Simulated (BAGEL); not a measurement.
# C2F3Si (SMILES [C]#C[Si](F)(F)F) at UHF/STO-3G (density fitting with qzvpp-jkfit)

Aim: the vertical ionisation energy of C2F3Si at UHF/STO-3G (density fitting with qzvpp-jkfit), from 2 runs. 

Program for the calculation: BAGEL 1.2.2.

## (1) Starting point

C2F3Si has 6 atoms, charge 0, and is taken as a doublet. SMILES: `[C]#C[Si](F)(F)F`. The shape is that of a PBE0-D4/def2-TZVP optimisation.

Bond lengths: C1–C2 1.209 Å, C2–Si3 1.796 Å, Si3–F4 1.568 Å, Si3–F5 1.568 Å, Si3–F6 1.568 Å. Angles: C1–C2–Si3 180.0°, C2–Si3–F4 110.5°, C2–Si3–F5 110.4°, C2–Si3–F6 110.5°, F4–Si3–F5 108.5°, F4–Si3–F6 108.5°, F5–Si3–F6 108.5°.

## (2) The energy at UHF/STO-3G (density fitting with qzvpp-jkfit)

Input file calc.json:

```json
{ "bagel": [

{
  "title": "molecule",
  "basis": "sto-3g",
  "df_basis": "qzvpp-jkfit",
  "angstrom": true,
  "geometry": [
    { "atom": "C", "xyz": [      -0.330200,      -2.361200,       0.703200 ] },
    { "atom": "C", "xyz": [      -0.165800,      -1.214800,       0.356500 ] },
    { "atom": "Si", "xyz": [       0.078600,       0.488400,      -0.158600 ] },
    { "atom": "F", "xyz": [      -1.011900,       0.906200,      -1.204900 ] },
    { "atom": "F", "xyz": [       1.491100,       0.664500,      -0.816000 ] },
    { "atom": "F", "xyz": [      -0.019800,       1.452900,       1.073600 ] }
  ]
},

{
  "title": "uhf",
  "nopen": 1
},

{
  "title": "print",
  "file": "orbitals.molden",
  "orbitals": true
}

]}
```

Launch:

```console
$ BAGEL_NUM_THREADS=1 BAGEL calc.json > calc.out
```

Output:

```text
* using 1 threads per process

  ===============================================================
  ===============================================================

  *** Geometry ***

  { "atom" : "C", "xyz" : [     -0.623988,     -4.462021,      1.328855 ] },
  { "atom" : "C", "xyz" : [     -0.313317,     -2.295639,      0.673687 ] },
  { "atom" : "Si", "xyz" : [      0.148532,      0.922942,     -0.299711 ] },
  { "atom" : "F", "xyz" : [     -1.912214,      1.712470,     -2.276931 ] },
  { "atom" : "F", "xyz" : [      2.817771,      1.255723,     -1.542017 ] },
  { "atom" : "F", "xyz" : [     -0.037417,      2.745583,      2.028810 ] },

  Number of auxiliary basis functions:      509

  Since a DF basis is specified, we compute 2- and 3-index integrals:
    o Being stored without compression. Storage requirement is 0.005 GB

  Number of basis functions:       34
  Number of electrons      :       53

    * METHOD: MOLECULE                             0.20

  *** Open-shell HF ***

  === Nuclear Repulsion ===
   286.6990504610

      * DIIS with orbital gradients will be used.

  === UHF iteration (sto-3g) ===
      0       -654.26994332          0.03308730           0.07
      1       -654.40359396          0.01484344           0.07
      2       -654.41769535          0.01200462           0.07
      3       -654.42891100          0.00303802           0.07
      4       -654.43410880          0.00105323           0.06
      5       -654.43731266          0.00058804           0.07
      6       -654.44273406          0.00033609           0.07
      7       -654.44722768          0.00026742           0.07
      8       -654.45049364          0.00012676           0.07
      9       -654.45088191          0.00004664           0.07
     10       -654.45085561          0.00004815           0.07
     11       -654.45092906          0.00000492           0.07
     12       -654.45092973          0.00000165           0.07
     13       -654.45092978          0.00000080           0.07
     14       -654.45092980          0.00000036           0.07
     15       -654.45092980          0.00000010           0.07
     16       -654.45092980          0.00000004           0.07
     17       -654.45092980          0.00000001           0.06
     18       -654.45092980          0.00000001           0.07
    * SCF iteration converged.

    * S^2 (UHF) is 1.2926

    * Permanent dipole moment:
           (    0.050011,     0.348827,    -0.105656) a.u.

    * METHOD: UHF                                  1.35

    * METHOD: PRINT                                0.00

  ===============================================================
```

It took 1.7 s on 1 thread of Arm Neoverse V1, shared host.

## (3) The singlet cation

Input file input.json:

```json
{ "bagel" : [

{
  "title" : "molecule",
  "basis" : "sto-3g",
  "df_basis" : "qzvpp-jkfit",
  "angstrom" : true,
  "geometry" : [
    { "atom" : "C", "xyz" : [      -0.330200,      -2.361200,       0.703200 ] },
    { "atom" : "C", "xyz" : [      -0.165800,      -1.214800,       0.356500 ] },
    { "atom" : "Si", "xyz" : [       0.078600,       0.488400,      -0.158600 ] },
    { "atom" : "F", "xyz" : [      -1.011900,       0.906200,      -1.204900 ] },
    { "atom" : "F", "xyz" : [       1.491100,       0.664500,      -0.816000 ] },
    { "atom" : "F", "xyz" : [      -0.019800,       1.452900,       1.073600 ] }
  ]
},

{
  "title" : "hf",
  "charge" : 1
},

{
  "title" : "print",
  "file" : "orbitals.molden",
  "orbitals" : true
}

]}
```

Launch:

```console
$ BAGEL_NUM_THREADS=1 BAGEL input.json > input.out
```

Output:

```text
* using 1 threads per process

  ===============================================================
  ===============================================================

  *** Geometry ***

  { "atom" : "C", "xyz" : [     -0.623988,     -4.462021,      1.328855 ] },
  { "atom" : "C", "xyz" : [     -0.313317,     -2.295639,      0.673687 ] },
  { "atom" : "Si", "xyz" : [      0.148532,      0.922942,     -0.299711 ] },
  { "atom" : "F", "xyz" : [     -1.912214,      1.712470,     -2.276931 ] },
  { "atom" : "F", "xyz" : [      2.817771,      1.255723,     -1.542017 ] },
  { "atom" : "F", "xyz" : [     -0.037417,      2.745583,      2.028810 ] },

  Number of auxiliary basis functions:      509

  Since a DF basis is specified, we compute 2- and 3-index integrals:
    o Being stored without compression. Storage requirement is 0.005 GB

  Number of basis functions:       34
  Number of electrons      :       53

    * METHOD: MOLECULE                             0.20

  *** RHF ***

  === Nuclear Repulsion ===
   286.6990504610

      * DIIS with orbital gradients will be used.

  === RHF iteration (sto-3g) ===
      0       -653.80832111          0.01817601           0.03
      1       -653.95825836          0.00668706           0.03
      2       -653.97513475          0.00495529           0.03
      3       -653.98112475          0.00170927           0.03
      4       -653.98471604          0.00088590           0.03
      5       -653.98589997          0.00026682           0.03
      6       -653.98600125          0.00006417           0.03
      7       -653.98600516          0.00001075           0.03
      8       -653.98600522          0.00000402           0.03
      9       -653.98600523          0.00000170           0.03
     10       -653.98600523          0.00000064           0.03
     11       -653.98600523          0.00000062           0.03
     12       -653.98600523          0.00000062           0.03
     13       -653.98600523          0.00000059           0.03
     14       -653.98600522          0.00000042           0.03
     15       -653.98600521          0.00000021           0.03
     16       -653.98600521          0.00000009           0.03
     17       -653.98600521          0.00000004           0.03
     18       -653.98600521          0.00000001           0.03
     19       -653.98600521          0.00000000           0.03
    * SCF iteration converged.

    * Permanent dipole moment:
           (    0.507563,     3.539749,    -1.070819) a.u.

    * METHOD: HF                                   0.71

    * METHOD: PRINT                                0.00

  ===============================================================
```

Run time: 1.1 s. Hardware: 1 thread of Arm Neoverse V1, shared host.

## (4) What came out

At UHF/STO-3G (density fitting with qzvpp-jkfit):

```
                                          quantity          value
                      doublet C2F3Si: total energy  -654.45093 Eh
                     doublet C2F3Si: dipole moment         0.94 D
                              doublet C2F3Si: ⟨S²⟩          1.293
                      singlet cation: total energy  -653.98601 Eh
                       singlet cation: HOMO energy      -17.73 eV
                       singlet cation: LUMO energy      -10.10 eV
                     singlet cation: HOMO–LUMO gap        7.63 eV
vertical ionisation energy (to the singlet cation)      12.651 eV
```

**Reading.** The vertical ionisation energy comes to 12.65 eV (292 kcal/mol). Only the singlet of the ionised species was computed; a triplet could lie lower. In a minimal basis such a difference can be off by several eV, whatever the method. ⟨S²⟩ (doublet C2F3Si) is 1.29 where a pure doublet has 0.75: the reference is spin-contaminated.
